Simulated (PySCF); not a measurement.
# C3H7FSi: core binding energies at several levels of theory, part 2 of 4

PySCF 2.14.0. Atoms count from 0.

## 5. X-ray photoelectron lines: PBE0, X2C

What the job is given:

```
{"job": {"kind": "xps", "xc": "PBE0"}, "charge": 0, "multiplicity": 1}
C      2.154003     0.409069    -0.256777
C      1.380214     0.011532     0.757601
C      0.155886    -0.838056     0.630582
Si    -1.316697     0.298742     0.387333
F     -2.696383    -0.569042     0.413500
H      1.965630     0.083026    -1.285185
H      3.011109     1.066351    -0.092550
H      1.613415     0.374566     1.766285
H     -0.008539    -1.457729     1.526777
H      0.216367    -1.515431    -0.236954
H     -1.226242     0.970539    -0.938705
H     -1.388979     1.305087     1.484253
```

Method: delta-SCF UKS PBE0, pcX-2 on the ionised atom, pcseg-1 elsewhere, spin-free X2C.

Standard output:

```text
ground state, core basis on atom 0 (C), 140 functions
  cycle   1  E = -508.11668716  |g| = 5.32e-01
  cycle   2  E = -508.07165649  |g| = 7.56e-01
  cycle   3  E = -508.17329377  |g| = 7.18e-02
  cycle   4  E = -508.17425756  |g| = 2.69e-02
  cycle   5  E = -508.17443191  |g| = 6.01e-03
  cycle   6  E = -508.17443863  |g| = 2.86e-03
  cycle   7  E = -508.17444037  |g| = 2.31e-04
  E(ground) = -508.17461158 Eh
hole in C 1s of atom 0
  cycle   1  E = -496.95035289  |g| = 1.51e+00
  cycle   2  E = -496.45464487  |g| = 1.68e+00
  cycle   3  E = -497.47345752  |g| = 3.16e-01
  cycle   4  E = -497.51060813  |g| = 1.43e-01
  cycle   5  E = -497.52122444  |g| = 2.67e-02
  cycle   6  E = -497.52160863  |g| = 4.75e-03
  cycle   7  E = -497.52164582  |g| = 3.04e-03
  cycle   8  E = -497.52166281  |g| = 2.06e-03
  cycle   9  E = -497.52166892  |g| = 8.83e-04
  cycle  10  E = -497.52167042  |g| = 3.25e-04
  E(ion) = -497.52186404 Eh   <S^2> = 0.7757   hole on atom = 1.000   binding energy = 289.876 eV
ground state, core basis on atom 1 (C), 140 functions
  cycle   1  E = -508.17555091  |g| = 5.97e-02
  cycle   2  E = -508.17540386  |g| = 3.03e-02
  cycle   3  E = -508.17537913  |g| = 3.17e-02
  cycle   4  E = -508.17563604  |g| = 1.56e-03
  cycle   5  E = -508.17563690  |g| = 2.02e-04
  E(ground) = -508.17575125 Eh
hole in C 1s of atom 1
  cycle   1  E = -496.93218006  |g| = 1.52e+00
  cycle   2  E = -496.38530671  |g| = 1.74e+00
  cycle   3  E = -497.43203176  |g| = 3.81e-01
  cycle   4  E = -497.47811576  |g| = 1.93e-01
  cycle   5  E = -497.49692331  |g| = 3.33e-02
  cycle   6  E = -497.49753708  |g| = 1.02e-02
  cycle   7  E = -497.49764690  |g| = 5.23e-03
  cycle   8  E = -497.49772869  |g| = 3.54e-03
  cycle   9  E = -497.49777471  |g| = 2.47e-03
  cycle  10  E = -497.49779083  |g| = 8.33e-04
  cycle  11  E = -497.49779283  |g| = 2.15e-04
  E(ion) = -497.49795975 Eh   <S^2> = 0.7950   hole on atom = 1.000   binding energy = 290.558 eV
ground state, core basis on atom 2 (C), 140 functions
  cycle   1  E = -508.17486084  |g| = 5.85e-02
  cycle   2  E = -508.17484760  |g| = 1.66e-02
  cycle   3  E = -508.17484471  |g| = 1.70e-02
  cycle   4  E = -508.17491005  |g| = 2.10e-03
  cycle   5  E = -508.17491120  |g| = 2.38e-04
  E(ground) = -508.17511910 Eh
hole in C 1s of atom 2
  cycle   1  E = -496.94448647  |g| = 1.52e+00
  cycle   2  E = -496.48072465  |g| = 1.67e+00
  cycle   3  E = -497.45948866  |g| = 3.26e-01
  cycle   4  E = -497.48554970  |g| = 2.14e-01
  cycle   5  E = -497.50809736  |g| = 2.85e-02
  cycle   6  E = -497.50845107  |g| = 8.02e-03
  cycle   7  E = -497.50848575  |g| = 2.40e-03
  cycle   8  E = -497.50848944  |g| = 1.53e-03
  cycle   9  E = -497.50849080  |g| = 5.80e-04
  cycle  10  E = -497.50849071  |g| = 1.48e-04
  E(ion) = -497.50873648 Eh   <S^2> = 0.7628   hole on atom = 1.000   binding energy = 290.247 eV
ground state, core basis on atom 3 (Si), 151 functions
  cycle   1  E = -508.24855697  |g| = 2.11e-01
  cycle   2  E = -508.24867303  |g| = 3.59e-02
  cycle   3  E = -508.24869274  |g| = 2.79e-02
  cycle   4  E = -508.24884005  |g| = 8.18e-03
  cycle   5  E = -508.24885578  |g| = 1.38e-03
  cycle   6  E = -508.24885693  |g| = 1.36e-04
  E(ground) = -508.24853236 Eh
hole in Si 1s of atom 3
  cycle   1  E = -439.35928849  |g| = 4.38e+00
  cycle   2  E = -439.60040566  |g| = 1.97e+00
  cycle   3  E = -440.14847745  |g| = 7.14e-01
  cycle   4  E = -440.39464723  |g| = 2.58e-01
  cycle   5  E = -440.42063329  |g| = 1.16e-01
  cycle   6  E = -440.42639193  |g| = 2.66e-02
  cycle   7  E = -440.42673529  |g| = 7.02e-03
  cycle   8  E = -440.42676196  |g| = 2.37e-03
  cycle   9  E = -440.42676426  |g| = 7.34e-04
  cycle  10  E = -440.42676471  |g| = 1.53e-04
  E(ion) = -440.42642904 Eh   <S^2> = 0.7518   hole on atom = 1.000   binding energy = 1845.533 eV
hole in Si 2p of atom 3
  cycle   1  E = -503.97197748  |g| = 1.22e+00
  cycle   2  E = -503.95469724  |g| = 9.72e-01
  cycle   3  E = -504.25548957  |g| = 2.59e-01
  cycle   4  E = -504.28716445  |g| = 8.44e-02
  cycle   5  E = -504.28937275  |g| = 4.06e-02
  cycle   6  E = -504.29012190  |g| = 1.01e-02
  cycle   7  E = -504.29017641  |g| = 1.71e-03
  cycle   8  E = -504.29017780  |g| = 1.16e-03
  cycle   9  E = -504.29017870  |g| = 2.71e-04
  E(ion) = -504.28984530 Eh   <S^2> = 0.7520   hole on atom = 1.002   binding energy = 107.721 eV
  2p3/2 = 107.454 eV   2p1/2 = 108.074 eV
ground state, core basis on atom 4 (F), 140 functions
  cycle   1  E = -508.22667629  |g| = 1.11e-01
  cycle   2  E = -508.22658054  |g| = 4.40e-02
  cycle   3  E = -508.22657713  |g| = 4.56e-02
  cycle   4  E = -508.22686294  |g| = 2.52e-03
  cycle   5  E = -508.22686364  |g| = 2.28e-04
  E(ground) = -508.22635880 Eh
hole in F 1s of atom 4
  cycle   1  E = -481.92134532  |g| = 2.60e+00
  cycle   2  E = -481.97969801  |g| = 2.01e+00
  cycle   3  E = -482.79011574  |g| = 2.97e-01
  cycle   4  E = -482.80777819  |g| = 1.78e-01
  cycle   5  E = -482.82719935  |g| = 2.22e-02
  cycle   6  E = -482.82733794  |g| = 1.59e-02
  cycle   7  E = -482.82747116  |g| = 1.75e-03
  cycle   8  E = -482.82747318  |g| = 3.75e-04
  E(ion) = -482.82661296 Eh   <S^2> = 0.7551   hole on atom = 1.000   binding energy = 691.162 eV
```

It took 38 s on 1 thread of Arm Neoverse V1, shared host; peak memory 0.64 GiB.

The holes in one table. −ε is the ground-state orbital energy:

```
       hole  stands for                   environment  ΔSCF (eV; 2p as the shell's mean)  −ε (eV)   ⟨S²⟩
  C1s on C0          C0          terminal =CH2 carbon                             289.88    278.4  0.776
  C1s on C1          C1                     alkene CH                             290.56    279.0  0.795
  C1s on C2          C2  allylic sp3 CH2 bonded to Si                             290.25    278.6  0.763
Si1s on Si3         Si3   silicon bonded to C, F, 2 H                            1845.53   1807.5  0.752
Si2p on Si3         Si3   silicon bonded to C, F, 2 H                             107.66    100.3  0.752
  F1s on F4          F4         fluorine bonded to Si                             691.16    674.0  0.755
```

With the spin-orbit splitting: Si3 2p3/2 107.45, 2p1/2 108.07 eV. The table gives each 2p level as the mean over the whole 2p shell (two parts 2p3/2, one part 2p1/2), which differs a little from the single hole in the log.

## 6. X-ray photoelectron lines: PBE, X2C

Settings changed since step 5:

```diff
@@ -1,2 +1,2 @@
-{"job": {"kind": "xps", "xc": "PBE0"}, "charge": 0, "multiplicity": 1}
+{"job": {"kind": "xps", "xc": "PBE"}, "charge": 0, "multiplicity": 1}
 C      2.154003     0.409069    -0.256777
```

Level: delta-SCF UKS PBE, pcX-2 on the ionised atom, pcseg-1 elsewhere, spin-free X2C.

Standard output:

```text
ground state, core basis on atom 0 (C), 140 functions
  cycle   1  E = -508.03950569  |g| = 6.43e-01
  cycle   2  E = -507.85010252  |g| = 1.18e+00
  cycle   3  E = -508.12731942  |g| = 1.48e-01
  cycle   4  E = -508.13154220  |g| = 5.12e-02
  cycle   5  E = -508.13209696  |g| = 1.88e-02
  cycle   6  E = -508.13217571  |g| = 7.59e-03
  cycle   7  E = -508.13218984  |g| = 7.71e-04
  cycle   8  E = -508.13219045  |g| = 2.00e-04
  E(ground) = -508.13245102 Eh
hole in C 1s of atom 0
  cycle   1  E = -496.92250475  |g| = 1.52e+00
  cycle   2  E = -495.58437872  |g| = 2.15e+00
  cycle   3  E = -497.36238991  |g| = 5.16e-01
  cycle   4  E = -497.41875701  |g| = 4.17e-01
  cycle   5  E = -497.48960715  |g| = 1.04e-01
  cycle   6  E = -497.49313459  |g| = 4.62e-02
  cycle   7  E = -497.49416034  |g| = 6.95e-03
  cycle   8  E = -497.49418036  |g| = 3.57e-03
  cycle   9  E = -497.49418478  |g| = 9.35e-04
  cycle  10  E = -497.49418581  |g| = 3.66e-04
  E(ion) = -497.49448312 Eh   <S^2> = 0.7678   hole on atom = 1.000   binding energy = 289.474 eV
ground state, core basis on atom 1 (C), 140 functions
  cycle   1  E = -508.13295478  |g| = 7.44e-02
  cycle   2  E = -508.13230146  |g| = 5.43e-02
  cycle   3  E = -508.13182022  |g| = 6.81e-02
  cycle   4  E = -508.13306910  |g| = 6.93e-03
  cycle   5  E = -508.13308345  |g| = 5.02e-04
  cycle   6  E = -508.13308383  |g| = 1.55e-04
  E(ground) = -508.13326214 Eh
hole in C 1s of atom 1
  cycle   1  E = -496.90446057  |g| = 1.53e+00
  cycle   2  E = -494.27693423  |g| = 2.51e+00
  cycle   3  E = -497.12512315  |g| = 8.25e-01
  cycle   4  E = -497.35171168  |g| = 5.32e-01
  cycle   5  E = -497.45397112  |g| = 1.77e-01
  cycle   6  E = -497.46538622  |g| = 8.81e-02
  cycle   7  E = -497.46978817  |g| = 1.88e-02
  cycle   8  E = -497.46993374  |g| = 4.79e-03
  cycle   9  E = -497.46995028  |g| = 2.14e-03
  cycle  10  E = -497.46995369  |g| = 9.70e-04
  cycle  11  E = -497.46995590  |g| = 5.12e-04
  cycle  12  E = -497.46995633  |g| = 9.80e-05
  E(ion) = -497.47020697 Eh   <S^2> = 0.7755   hole on atom = 1.000   binding energy = 290.157 eV
ground state, core basis on atom 2 (C), 140 functions
  cycle   1  E = -508.13225818  |g| = 7.25e-02
  cycle   2  E = -508.13215850  |g| = 2.60e-02
  cycle   3  E = -508.13200883  |g| = 3.66e-02
  cycle   4  E = -508.13230433  |g| = 6.38e-03
  cycle   5  E = -508.13231254  |g| = 1.02e-03
  cycle   6  E = -508.13231319  |g| = 3.41e-04
  E(ground) = -508.13260542 Eh
hole in C 1s of atom 2
  cycle   1  E = -496.91406826  |g| = 1.53e+00
  cycle   2  E = -495.74052952  |g| = 2.14e+00
  cycle   3  E = -497.34444537  |g| = 5.19e-01
  cycle   4  E = -497.35174473  |g| = 4.86e-01
  cycle   5  E = -497.47772546  |g| = 6.74e-02
  cycle   6  E = -497.47950943  |g| = 2.90e-02
  cycle   7  E = -497.47985797  |g| = 8.53e-03
  cycle   8  E = -497.47987943  |g| = 3.56e-03
  cycle   9  E = -497.47988541  |g| = 4.47e-04
  E(ion) = -497.48023331 Eh   <S^2> = 0.7605   hole on atom = 1.000   binding energy = 289.866 eV
ground state, core basis on atom 3 (Si), 151 functions
  cycle   1  E = -508.20651415  |g| = 2.70e-01
  cycle   2  E = -508.20650531  |g| = 5.53e-02
  cycle   3  E = -508.20638360  |g| = 5.05e-02
  cycle   4  E = -508.20682582  |g| = 1.86e-02
  cycle   5  E = -508.20691267  |g| = 5.02e-03
  cycle   6  E = -508.20692025  |g| = 6.29e-04
  cycle   7  E = -508.20692149  |g| = 1.05e-04
  E(ground) = -508.20651651 Eh
hole in Si 1s of atom 3
  cycle   1  E = -439.35228108  |g| = 4.42e+00
  cycle   2  E = -437.97485008  |g| = 2.67e+00
  cycle   3  E = -435.95516514  |g| = 2.26e+00
  cycle   4  E = -440.02079682  |g| = 1.01e+00
  cycle   5  E = -440.38081520  |g| = 3.63e-01
  cycle   6  E = -440.41854507  |g| = 1.54e-01
  cycle   7  E = -440.42789140  |g| = 5.89e-02
  cycle   8  E = -440.42936327  |g| = 2.94e-02
  cycle   9  E = -440.42982078  |g| = 4.98e-03
  cycle  10  E = -440.42983101  |g| = 1.76e-03
  cycle  11  E = -440.42983176  |g| = 6.54e-04
  cycle  12  E = -440.42983190  |g| = 1.13e-04
  E(ion) = -440.42941884 Eh   <S^2> = 0.7514   hole on atom = 1.000   binding energy = 1844.309 eV
hole in Si 2p of atom 3
  cycle   1  E = -503.94034350  |g| = 1.23e+00
  cycle   2  E = -502.76125552  |g| = 1.65e+00
  cycle   3  E = -503.99094303  |g| = 6.50e-01
  cycle   4  E = -504.25037483  |g| = 1.50e-01
  cycle   5  E = -504.24713857  |g| = 1.78e-01
  cycle   6  E = -504.26061118  |g| = 5.29e-02
  cycle   7  E = -504.26212380  |g| = 1.56e-02
  cycle   8  E = -504.26221767  |g| = 5.64e-03
  cycle   9  E = -504.26223355  |g| = 1.16e-03
  cycle  10  E = -504.26223374  |g| = 5.20e-04
  cycle  11  E = -504.26223426  |g| = 1.01e-04
  E(ion) = -504.26182566 Eh   <S^2> = 0.7513   hole on atom = 1.002   binding energy = 107.341 eV
  2p3/2 = 107.059 eV   2p1/2 = 107.689 eV
ground state, core basis on atom 4 (F), 140 functions
  cycle   1  E = -508.18378392  |g| = 1.39e-01
  cycle   2  E = -508.18324181  |g| = 7.23e-02
  cycle   3  E = -508.18285046  |g| = 9.04e-02
  cycle   4  E = -508.18407275  |g| = 8.97e-03
  cycle   5  E = -508.18409386  |g| = 3.20e-03
  cycle   6  E = -508.18409689  |g| = 4.58e-04
  E(ground) = -508.18338911 Eh
hole in F 1s of atom 4
  cycle   1  E = -481.88293724  |g| = 2.62e+00
  cycle   2  E = -480.87845387  |g| = 2.55e+00
  cycle   3  E = -482.35708193  |g| = 8.45e-01
  cycle   4  E = -482.61913128  |g| = 5.18e-01
  cycle   5  E = -482.77045336  |g| = 2.02e-01
  cycle   6  E = -482.78089837  |g| = 1.55e-01
  cycle   7  E = -482.79385037  |g| = 1.49e-02
  cycle   8  E = -482.79396077  |g| = 5.49e-03
  cycle   9  E = -482.79397636  |g| = 1.72e-03
  cycle  10  E = -482.79397728  |g| = 2.65e-04
  E(ion) = -482.79283204 Eh   <S^2> = 0.7541   hole on atom = 1.000   binding energy = 690.912 eV
```

Run time: 22 s. Hardware: 1 thread of Arm Neoverse V1, shared host; peak memory 0.56 GiB.

The holes in one table. −ε is the ground-state orbital energy:

```
       hole  stands for                   environment  ΔSCF (eV; 2p as the shell's mean)  −ε (eV)   ⟨S²⟩
  C1s on C0          C0          terminal =CH2 carbon                             289.47    269.1  0.768
  C1s on C1          C1                     alkene CH                             290.16    269.7  0.775
  C1s on C2          C2  allylic sp3 CH2 bonded to Si                             289.87    269.4  0.760
Si1s on Si3         Si3   silicon bonded to C, F, 2 H                            1844.31   1784.3  0.751
Si2p on Si3         Si3   silicon bonded to C, F, 2 H                             107.27     94.8  0.751
  F1s on F4          F4         fluorine bonded to Si                             690.91    660.1  0.754
```

With the spin-orbit splitting: Si3 2p3/2 107.06, 2p1/2 107.69 eV. The table gives each 2p level as the mean over the whole 2p shell (two parts 2p3/2, one part 2p1/2), which differs a little from the single hole in the log.

## 7. Core holes by ΔSCF: HF, X2C

Settings changed since step 6:

```diff
@@ -1,2 +1,2 @@
-{"job": {"kind": "xps", "xc": "PBE"}, "charge": 0, "multiplicity": 1}
+{"job": {"kind": "xps", "xc": "HF"}, "charge": 0, "multiplicity": 1}
 C      2.154003     0.409069    -0.256777
```

With the program's defaults for keys left out, this is: delta-SCF UKS HF, pcX-2 on the ionised atom, pcseg-1 elsewhere, spin-free X2C.

Standard output:

```text
ground state, core basis on atom 0 (C), 140 functions
  cycle   1  E = -506.62737905  |g| = 5.27e-01
  cycle   2  E = -506.69173473  |g| = 2.91e-01
  cycle   3  E = -506.70682656  |g| = 6.31e-02
  cycle   4  E = -506.70814624  |g| = 8.45e-03
  cycle   5  E = -506.70817960  |g| = 2.12e-03
  cycle   6  E = -506.70818253  |g| = 7.86e-04
  cycle   7  E = -506.70818286  |g| = 1.93e-04
  E(ground) = -506.70818286 Eh
hole in C 1s of atom 0
  cycle   1  E = -495.46893045  |g| = 1.49e+00
  cycle   2  E = -495.79860567  |g| = 8.50e-01
  cycle   3  E = -496.03621646  |g| = 1.17e-01
  cycle   4  E = -496.04339278  |g| = 3.56e-02
  cycle   5  E = -496.04455406  |g| = 2.06e-02
  cycle   6  E = -496.04570128  |g| = 1.24e-02
  cycle   7  E = -496.04631099  |g| = 8.83e-03
  cycle   8  E = -496.04663729  |g| = 6.25e-03
  cycle   9  E = -496.04689283  |g| = 2.41e-03
  cycle  10  E = -496.04692914  |g| = 8.57e-04
  cycle  11  E = -496.04693156  |g| = 3.83e-04
  E(ion) = -496.04693156 Eh   <S^2> = 0.8653   hole on atom = 1.000   binding energy = 290.107 eV
ground state, core basis on atom 1 (C), 140 functions
  cycle   1  E = -506.71019243  |g| = 2.70e-02
  cycle   2  E = -506.71026923  |g| = 6.04e-03
  cycle   3  E = -506.71027664  |g| = 3.38e-03
  cycle   4  E = -506.71027938  |g| = 3.47e-04
  E(ground) = -506.71027938 Eh
hole in C 1s of atom 1
  cycle   1  E = -495.45284559  |g| = 1.50e+00
  cycle   2  E = -495.74676579  |g| = 8.98e-01
  cycle   3  E = -496.01398337  |g| = 1.35e-01
  cycle   4  E = -496.02300033  |g| = 3.84e-02
  cycle   5  E = -496.02439975  |g| = 2.35e-02
  cycle   6  E = -496.02603808  |g| = 1.83e-02
  cycle   7  E = -496.02763156  |g| = 1.56e-02
  cycle   8  E = -496.02921134  |g| = 1.28e-02
  cycle   9  E = -496.03084854  |g| = 5.81e-03
  cycle  10  E = -496.03102550  |g| = 1.96e-03
  cycle  11  E = -496.03103424  |g| = 7.62e-04
  cycle  12  E = -496.03103610  |g| = 4.21e-04
  E(ion) = -496.03103610 Eh   <S^2> = 1.0499   hole on atom = 1.000   binding energy = 290.597 eV
ground state, core basis on atom 2 (C), 140 functions
  cycle   1  E = -506.70967568  |g| = 2.73e-02
  cycle   2  E = -506.70976032  |g| = 4.68e-03
  cycle   3  E = -506.70976613  |g| = 2.15e-03
  cycle   4  E = -506.70976731  |g| = 3.86e-04
  E(ground) = -506.70976731 Eh
hole in C 1s of atom 2
  cycle   1  E = -495.47224312  |g| = 1.50e+00
  cycle   2  E = -495.81826065  |g| = 7.91e-01
  cycle   3  E = -496.02781072  |g| = 1.13e-01
  cycle   4  E = -496.03328654  |g| = 2.83e-02
  cycle   5  E = -496.03385218  |g| = 1.53e-02
  cycle   6  E = -496.03425137  |g| = 8.28e-03
  cycle   7  E = -496.03441373  |g| = 3.17e-03
  cycle   8  E = -496.03443575  |g| = 1.61e-03
  cycle   9  E = -496.03444266  |g| = 1.25e-03
  cycle  10  E = -496.03444799  |g| = 1.20e-03
  cycle  11  E = -496.03445521  |g| = 1.16e-03
  cycle  12  E = -496.03447132  |g| = 1.12e-03
  cycle  13  E = -496.03454025  |g| = 8.69e-04
  cycle  14  E = -496.03459399  |g| = 5.53e-04
  cycle  15  E = -496.03458675  |g| = 4.90e-04
  E(ion) = -496.03458675 Eh   <S^2> = 0.8064   hole on atom = 1.000   binding energy = 290.486 eV
ground state, core basis on atom 3 (Si), 151 functions
  cycle   1  E = -506.78450960  |g| = 7.75e-02
  cycle   2  E = -506.78486504  |g| = 1.03e-02
  cycle   3  E = -506.78488524  |g| = 3.82e-03
  cycle   4  E = -506.78488909  |g| = 1.10e-03
  cycle   5  E = -506.78488951  |g| = 3.16e-04
  E(ground) = -506.78488951 Eh
hole in Si 1s of atom 3
  cycle   1  E = -437.80596578  |g| = 4.32e+00
  cycle   2  E = -438.74304840  |g| = 1.00e+00
  cycle   3  E = -438.83989231  |g| = 1.17e-01
  cycle   4  E = -438.84356028  |g| = 5.00e-02
  cycle   5  E = -438.84443057  |g| = 8.57e-03
  cycle   6  E = -438.84450276  |g| = 3.54e-03
  cycle   7  E = -438.84452445  |g| = 1.65e-03
  cycle   8  E = -438.84453101  |g| = 8.88e-04
  cycle   9  E = -438.84453334  |g| = 6.05e-04
  cycle  10  E = -438.84453481  |g| = 4.91e-04
  E(ion) = -438.84453481 Eh   <S^2> = 0.7545   hole on atom = 1.000   binding energy = 1848.751 eV
hole in Si 2p of atom 3
  cycle   1  E = -502.52116657  |g| = 1.20e+00
  cycle   2  E = -502.79910552  |g| = 3.98e-01
  cycle   3  E = -502.82925897  |g| = 5.56e-02
  cycle   4  E = -502.83038837  |g| = 2.59e-02
  cycle   5  E = -502.83071812  |g| = 7.27e-03
  cycle   6  E = -502.83079170  |g| = 3.48e-03
  cycle   7  E = -502.83081300  |g| = 1.47e-03
  cycle   8  E = -502.83081691  |g| = 6.25e-04
  cycle   9  E = -502.83081763  |g| = 2.80e-04
  E(ion) = -502.83081763 Eh   <S^2> = 0.7561   hole on atom = 1.002   binding energy = 107.596 eV
  2p3/2 = 107.374 eV   2p1/2 = 107.968 eV
ground state, core basis on atom 4 (F), 140 functions
  cycle   1  E = -506.76373190  |g| = 3.90e-02
  cycle   2  E = -506.76383561  |g| = 8.90e-03
  cycle   3  E = -506.76384533  |g| = 4.58e-03
  cycle   4  E = -506.76384822  |g| = 5.46e-04
  cycle   5  E = -506.76384838  |g| = 1.77e-04
  E(ground) = -506.76384838 Eh
hole in F 1s of atom 4
  cycle   1  E = -480.46727896  |g| = 2.56e+00
  cycle   2  E = -481.14342990  |g| = 1.16e+00
  cycle   3  E = -481.35748213  |g| = 7.69e-02
  cycle   4  E = -481.35902478  |g| = 1.71e-02
  cycle   5  E = -481.35923300  |g| = 8.02e-03
  cycle   6  E = -481.35927719  |g| = 2.75e-03
  cycle   7  E = -481.35928357  |g| = 7.16e-04
  cycle   8  E = -481.35928421  |g| = 3.56e-04
  E(ion) = -481.35928421 Eh   <S^2> = 0.7607   hole on atom = 1.000   binding energy = 691.293 eV
```

Wall time 23 s (1 thread of Arm Neoverse V1, shared host); peak memory 0.56 GiB.

The holes in one table. −ε is the ground-state orbital energy:

```
       hole  stands for                   environment  ΔSCF (eV; 2p as the shell's mean)  −ε (eV)   ⟨S²⟩
  C1s on C0          C0          terminal =CH2 carbon                  290.11 (doubtful)    305.8  0.865
  C1s on C1          C1                     alkene CH                  290.60 (doubtful)    306.3  1.050
  C1s on C2          C2  allylic sp3 CH2 bonded to Si                             290.49    305.8  0.806
Si1s on Si3         Si3   silicon bonded to C, F, 2 H                            1848.75   1877.0  0.754
Si2p on Si3         Si3   silicon bonded to C, F, 2 H                             107.57    116.0  0.756
  F1s on F4          F4         fluorine bonded to Si                             691.29    715.6  0.761
```

Doubtful: the ion did not converge, its hole moved, or its ⟨S²⟩ is well above 0.75.

With the spin-orbit splitting: Si3 2p3/2 107.37, 2p1/2 107.97 eV. The table gives each 2p level as the mean over the whole 2p shell (two parts 2p3/2, one part 2p1/2), which differs a little from the single hole in the log.

(Part 2 of 4 ends here.)
